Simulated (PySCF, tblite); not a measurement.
# C3H14AsNSi2: geometry, infrared bands and NMR shifts

Aim: predict the infrared bands and NMR shifts of C3H14AsNSi2 (`NCC[SiH2]C[SiH2][AsH2]`).

Computed with tblite 0.8.0 and PySCF 2.14.0, with density-fitted response routines of our own, on a single molecule in the gas phase. Atoms count from 0, in the outputs and in this text.

### Step 1. The starting structure

21 atoms, charge 0, multiplicity 1; geometry from: force field or distance geometry start.

Bonds of the start (Å): N0–C1 1.44, C1–C2 1.54, C2–Si3 1.86, Si3–C4 1.87, C4–Si5 1.88, Si5–As6 2.33, N0–H7 1.04, N0–H8 1.05, C1–H9 1.13, C1–H10 1.11, C2–H11 1.11, C2–H12 1.13, Si3–H13 1.48, Si3–H14 1.47, C4–H15 1.11, C4–H16 1.11, Si5–H17 1.47, Si5–H18 1.46, As6–H19 1.56, As6–H20 1.56.

### Step 2. Relaxing the molecule with GFN2-xTB

Job settings and geometry (Å):

```
{"job": {"kind": "relax", "xc": "GFN2-xTB", "basis": "xTB"}, "charge": 0, "multiplicity": 1}
N     -3.115100     0.309600    -1.288600
C     -2.133300    -0.332600    -0.450900
C     -1.348700     0.707400     0.363800
Si    -0.090100    -0.082000     1.480500
C      1.117000    -1.156500     0.540500
Si     2.020400    -0.146700    -0.756600
As     3.261900     1.537100     0.262400
H     -3.564700    -0.421900    -1.872800
H     -3.872300     0.692700    -0.670300
H     -2.634800    -1.053700     0.253000
H     -1.423900    -0.904400    -1.087800
H     -0.841700     1.404900    -0.328100
H     -2.066200     1.296700     1.000900
H     -0.783700    -0.931600     2.468800
H      0.643500     0.970000     2.208600
H      1.852600    -1.588100     1.251000
H      0.569300    -1.974400     0.036100
H      2.938600    -1.034100    -1.492900
H      1.066900     0.446700    -1.694500
H      4.115100     1.769600    -1.019700
H      4.280300     0.508200     0.848100
```

The run is started by

```sh
OMP_NUM_THREADS=1 python probes_run.py task.json out
```

The driver reads the jobs from task.json and runs them one after another.

**Question.** This job is followed by: GFN2-xTB harmonic vibrations, gas phase; GIAO PBE0/pcSseg-1 NMR shielding, non-relativistic, gas phase. What will the session give for the following? strongest single infrared mode (GFN2-xTB); zero-point energy (GFN2-xTB); 13C shifts against TMS (PBE0/pcSseg-1); 1H shifts against TMS (PBE0/pcSseg-1, means over atoms taken as alike); 15N shifts against NH3 (PBE0/pcSseg-1); 29Si shifts against TMS (PBE0/pcSseg-1); 75As shifts against AsH3 (PBE0/pcSseg-1); surface potential, least and greatest.

**Answer**, as computed:

```
                                                              quantity                                         value
                             strongest single infrared mode (GFN2-xTB)                         1907 cm⁻¹, 861 km/mol
                                          zero-point energy (GFN2-xTB)                                 97.5 kcal/mol
                                13C shifts against TMS (PBE0/pcSseg-1)                         44.3, 18.3, -10.9 ppm
1H shifts against TMS (PBE0/pcSseg-1, means over atoms taken as alike)  4.78, 4.32, 2.98, 1.78, 1.16, 0.64, 0.04 ppm
                                15N shifts against NH3 (PBE0/pcSseg-1)                                      46.7 ppm
                               29Si shifts against TMS (PBE0/pcSseg-1)                              -46.4, -50.4 ppm
                              75As shifts against AsH3 (PBE0/pcSseg-1)                                       -23 ppm
                                 surface potential, least and greatest                            -1.65 V and 1.20 V
```

In words: The optimisation took 156 steps and gained 0.280 eV; among the close pairs (by a distance rule), As6–H20 changed most, from 1.562 to 1.502 Å. No mode is imaginary among the 57: a minimum at this level. GFN2-xTB is a fitted tight-binding method: band positions and strengths are rough. Its intensities can rank the bands wrongly. At PBE0/pcSseg-1: Shielding is most anisotropic at As6 (span 332 ppm, paramagnetic term -867 ppm). Spin-orbit coupling is left out, which matters for shieldings and couplings at and beside the heavy atoms.

Wall time with 21 atoms in the input: PBE0/pcSseg-1 NMR shielding in PySCF, 60 s, on one thread of Intel Xeon Platinum 8488C. Time covers all that its run computed. The hosts were shared with other jobs, which can slow a run.
